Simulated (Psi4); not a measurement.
# CHF3O3S (triflic acid): B3LYP/6-31G(d) (Cartesian functions)

What is the vertical ionisation energy of CHF3O3S (triflic acid) at B3LYP/6-31G* (Cartesian functions)? 

The calculation is run with Psi4 1.11.

1 further run of the same task is left out (set aside as unsound or not needed). Runs told in other sessions of the task aren't counted.

### Step 1. The system as given

The species is CHF3O3S (9 atoms), meant as a singlet with charge 0. As SMILES, `O=S(=O)(O)C(F)(F)F`. The shape is that of a PBE0-D4/def2-TZVP optimisation. This is one conformer, not always the lowest.

Bond lengths: O1–S2 1.422 Å, S2–O3 1.414 Å, S2–O4 1.577 Å, S2–C5 1.848 Å, C5–F6 1.327 Å, C5–F7 1.320 Å, C5–F8 1.319 Å, O4–H9 0.968 Å. Some angles: O1–S2–O3 123.8°, O1–S2–O4 109.3°, O1–S2–C5 106.8°, O3–S2–O4 107.4°, O3–S2–C5 107.2°, O4–S2–C5 99.5°, S2–C5–F6 109.4°, S2–C5–F7 108.8°, S2–C5–F8 110.4°, F6–C5–F7 109.4°.

### Step 2. Energy and gradient at B3LYP/6-31G(d) (Cartesian functions)

Contents of input.in:

```
memory 2200 MB

molecule molecule1 {
  0 1
  O      1.462890    -0.581870     0.985740
  S      0.298500    -0.778940     0.194370
  O      0.144480    -1.837650    -0.729970
  O     -0.972740    -0.777950     1.128120
  C      0.003130     0.796730    -0.725230
  F     -0.076560     1.801740     0.138180
  F      1.014380     1.004120    -1.547510
  F     -1.120920     0.723830    -1.412290
  H     -0.753170    -0.350000     1.968590
  symmetry c1
}

set {
  basis                6-31G*
  puream               false
  e_convergence        1e-09
  d_convergence        1e-08
  scf_type             pk
  dft_radial_points    99
  dft_spherical_points 590
}

result, w = gradient("b3lyp", return_wfn=True)
oeprop(w, "MAYER_INDICES", "WIBERG_LOWDIN_INDICES", "LOWDIN_CHARGES", title="B3LYP")
```

On the command line:

```sh
$ psi4 -i input.in -o input.out -n 1
```

input.out:

```text
[...]
  Running in c1 symmetry.
[...]
  Nuclear repulsion =  572.265529984232899
[...]
  Multiplicity = 1
[...]
  Nalpha       = 37
  Nbeta        = 37
[...]
    Number of basis functions: 126
[...]
   @RKS iter   1:  -961.58381140464337    7.70604e-01   8.60726e-03 DIIS/ADIIS
[...]
   @RKS iter  14:  -961.99406096649057   -4.88853e-12   2.69704e-09 DIIS
[...]
    Orbital Energies [Eh]
    ---------------------
    Doubly Occupied:
       1A    -89.160770     2A    -24.772404     3A    -24.770678
       4A    -24.770142     5A    -19.248470     6A    -19.188411
       7A    -19.186111     8A    -10.479558     9A     -8.187609
      10A     -6.153407    11A     -6.151178    12A     -6.150065
      13A     -1.360343    14A     -1.268928    15A     -1.268308
      16A     -1.205799    17A     -1.094076    18A     -1.066968
      19A     -0.780486    20A     -0.702002    21A     -0.651881
      22A     -0.631443    23A     -0.629366    24A     -0.557287
      25A     -0.522260    26A     -0.501454    27A     -0.497586
      28A     -0.495798    29A     -0.471688    30A     -0.467654
      31A     -0.464163    32A     -0.441414    33A     -0.410975
      34A     -0.386857    35A     -0.367288    36A     -0.349589
[...]
  @RKS Final Energy:  -961.99406096649057
   => Energetics <=
    Nuclear Repulsion Energy =            572.2655299842328986
    One-Electron Energy =               -2466.8843102044138504
    Two-Electron Energy =                1004.3591572439125912
    DFT Exchange-Correlation Energy =     -71.7344379902222471
    Empirical Dispersion Energy =           0.0000000000000000
    VV10 Nonlocal Energy =                  0.0000000000000000
    Total Energy =                       -961.9940609664905651
[...]
 Multipole Moments:
 ------------------------------------------------------------------------------------
     Multipole            Electronic (a.u.)      Nuclear  (a.u.)        Total (a.u.)
 ------------------------------------------------------------------------------------
 L = 1.  Multiply by 2.5417464519 to convert [e a0] to [Debye]
 Dipole X            :         -0.1892656           -0.3310855           -0.5203511
 Dipole Y            :          4.4539086           -3.6910784            0.7628302
 Dipole Z            :         -3.4239295            4.1242084            0.7002788
 Magnitude           :                                                    1.1589071
[...]
  -Total Gradient:
     Atom            X                  Y                   Z
    ------   -----------------  -----------------  -----------------
       1       -0.037489235108    -0.005865986794    -0.026387291515
       2        0.005550258293    -0.024150638216     0.013654276930
       3        0.005091793502     0.035903554846     0.029961856955
       4        0.026516016032     0.002928869381    -0.013460374687
       5       -0.000191569378     0.002187517590    -0.001520626081
       6        0.000558269913    -0.008342615492    -0.008625915011
       7       -0.009924729607    -0.001385744897     0.007602325670
       8        0.010494640376     0.001583885402     0.006199043543
       9       -0.000582505689    -0.002904497134    -0.007436365329
[...]
```

Run time: 32 s. Hardware: 1 thread of AMD EPYC 9R45 (Zen 5), shared host; peak memory 0.87 GiB.

### Step 3. The doublet cation at the same level

Contents of job.dat:

```
memory 2200 MB

molecule {
  1 2
  O      1.462890    -0.581870     0.985740
  S      0.298500    -0.778940     0.194370
  O      0.144480    -1.837650    -0.729970
  O     -0.972740    -0.777950     1.128120
  C      0.003130     0.796730    -0.725230
  F     -0.076560     1.801740     0.138180
  F      1.014380     1.004120    -1.547510
  F     -1.120920     0.723830    -1.412290
  H     -0.753170    -0.350000     1.968590
  symmetry c1
  no_reorient
  no_com
}

set basis 6-31G*
set reference uks
set puream false
set e_convergence 1e-09
set d_convergence 1e-08
set scf_type pk
set dft_radial_points 99
set dft_spherical_points 590
set maxiter 100

e_tot, wfn = gradient('b3lyp', return_wfn=True)
oeprop(wfn, 'QUADRUPOLE', 'MAYER_INDICES', 'LOWDIN_CHARGES')
```

On the command line:

```sh
$ psi4 job.dat job.out -n 1
```

job.out:

```text
[...]
  Running in c1 symmetry.
[...]
  Nuclear repulsion =  572.265529984232899
[...]
  Multiplicity = 2
[...]
  Nalpha       = 37
  Nbeta        = 36
[...]
    Number of basis functions: 126
[...]
   @UKS iter   1:  -961.12832495088821    1.22609e+00   8.38350e-03 ADIIS/DIIS
[...]
   @UKS iter  29:  -961.55245179247413   -2.38742e-12   6.78842e-09 DIIS
[...]
   @S^2 Observed:                7.573956807E-01
[...]
    Orbital Energies [Eh]
    ---------------------
    Alpha Occupied:
       1A    -89.428166     2A    -25.014495     3A    -25.005419
       4A    -25.004717     5A    -19.503646     6A    -19.492241
       7A    -19.487279     8A    -10.742503     9A     -8.459341
      10A     -6.423657    11A     -6.422757    12A     -6.422170
      13A     -1.594163    14A     -1.502236    15A     -1.498249
      16A     -1.482535    17A     -1.362582    18A     -1.353918
      19A     -1.046912    20A     -0.940748    21A     -0.897424
      22A     -0.862254    23A     -0.858895    24A     -0.823321
      25A     -0.784018    26A     -0.747919    27A     -0.740581
      28A     -0.727103    29A     -0.725400    30A     -0.697240
      31A     -0.693518    32A     -0.677685    33A     -0.665271
      34A     -0.653289    35A     -0.643222    36A     -0.631545
[...]
  @UKS Final Energy:  -961.55245179247413
   => Energetics <=
    Nuclear Repulsion Energy =            572.2655299842328986
    One-Electron Energy =               -2448.2238660435714337
    Two-Electron Energy =                 985.7578547872085437
    DFT Exchange-Correlation Energy =     -71.3519705203441816
    Empirical Dispersion Energy =           0.0000000000000000
    VV10 Nonlocal Energy =                  0.0000000000000000
    Total Energy =                       -961.5524517924741303
  UHF NO Occupations:
  HONO-2 :   35  A 1.9987509
  HONO-1 :   36  A 1.9980794
[...]
  -Total Gradient:
     Atom            X                  Y                   Z
    ------   -----------------  -----------------  -----------------
       1       -0.051054663799    -0.014896420327    -0.028872863696
       2        0.033058156697     0.015342766437    -0.042248238246
       3        0.003843168384     0.041598798444     0.054077315843
       4        0.005325086457    -0.001642691715     0.005749813631
       5        0.012595392297    -0.086927867955     0.062756698362
       6       -0.003525088766     0.022077090700    -0.008650391525
       7       -0.000680039787     0.014713770238    -0.010019135791
       8       -0.004576158750     0.014623474420    -0.011762597826
       9        0.005037434476    -0.004934980794    -0.021043844447
[...]
 Multipole Moments:
 ------------------------------------------------------------------------------------
     Multipole            Electronic (a.u.)      Nuclear  (a.u.)        Total (a.u.)
 ------------------------------------------------------------------------------------
 L = 1.  Multiply by 2.5417464519 to convert [e a0] to [Debye]
 Dipole X            :        -14.2155972           14.1176715           -0.0979257
 Dipole Y            :          3.4913256           -3.4869415            0.0043841
 Dipole Z            :         26.4116595          -25.6933400            0.7183195
 Magnitude           :                                                    0.7249769
 L = 2.  Multiply by 1.3450342976 to convert [e a0^2] to [Debye ang]
 Quadrupole XX       :       -203.5977257          169.5246127          -34.0731130
 Quadrupole XY       :         19.6485442          -20.3481485           -0.6996043
[...]
```

Wall time 78 s (1 thread of AMD EPYC 9R45 (Zen 5), shared host); peak memory 0.88 GiB.

### Step 4. What came out

At B3LYP/6-31G* (Cartesian functions):

| quantity | value |
| --- | --- |
| singlet CHF3O3S: total energy | -961.99406 Eh |
| singlet CHF3O3S: dipole moment | 2.95 D |
| singlet CHF3O3S: HOMO energy | -9.40 eV |
| singlet CHF3O3S: LUMO energy | 0.45 eV |
| singlet CHF3O3S: HOMO–LUMO gap | 9.85 eV |
| singlet CHF3O3S: largest force on an atom | 2.419 eV/Å |
| doublet cation: total energy | -961.55245 Eh |
| doublet cation: HOMO energy (highest over α and β) | -16.61 eV |
| doublet cation: LUMO energy (lowest over α and β) | -14.60 eV |
| doublet cation: ⟨S²⟩ | 0.757 |
| doublet cation: largest force on an atom | 5.551 eV/Å |
| vertical ionisation energy (to the doublet cation) | 12.017 eV |

What this shows: The vertical ionisation energy comes to 12.02 eV (1159 kJ/mol). The largest force (singlet CHF3O3S) is 2.42 eV/Å: the shape isn't a stationary point for this species at this level. −ε(HOMO) before ionisation, 9.40 eV, is 2.61 eV below this ionisation energy.
